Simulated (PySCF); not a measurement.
# C3H4GeO: the cost of one run

Programs: PySCF 2.14.0, with density-fitted response routines of our own. Each step states its level of theory. These are calculated values for one molecule in the gas phase, unless marked as measured. Atoms are numbered from 0 throughout.

## 1. The molecule as given

9 atoms, charge 0, multiplicity 1; geometry from: GFN2-xTB. The atoms were then displaced at random by about 0.01 Å, so the start is not that level's minimum.

Bonds of the start (Å): C0–C1 1.24, C1–Ge2 1.91, Ge2–C3 1.96, C3–O4 1.23, C0–H5 1.02, Ge2–H6 1.51, Ge2–H7 1.50, C3–H8 1.13.

## 2. Relaxing the molecule at PBE0-D3(BJ)/def2-SVP

The job: settings as JSON, then the geometry in Å.

```
{"job": {"xc": "PBE0", "basis": "def2-SVP", "d3": "d3bj", "grid": 1, "shake": 0.01, "kind": "geom"}, "charge": 0, "multiplicity": 1}
C      2.448390    -0.569460     0.217380
C      1.361610    -0.005710     0.041940
Ge    -0.345450     0.808350    -0.241220
C     -1.697570    -0.577020     0.070770
O     -2.596650    -0.857200    -0.719330
H      3.357610    -1.003710     0.359370
H     -0.431150     1.904800     0.789940
H     -0.370000     1.393810    -1.617230
H     -1.668980    -1.111020     1.064660
```

Run with:

```
OMP_NUM_THREADS=1 python probes_run.py task.json out
```

This one command runs all jobs of the session in turn.

Q: Estimate the wall time and peak memory of this first job on 1 thread of Arm Neoverse V1, shared host.

About 96 s, with a peak of 0.49 GiB.
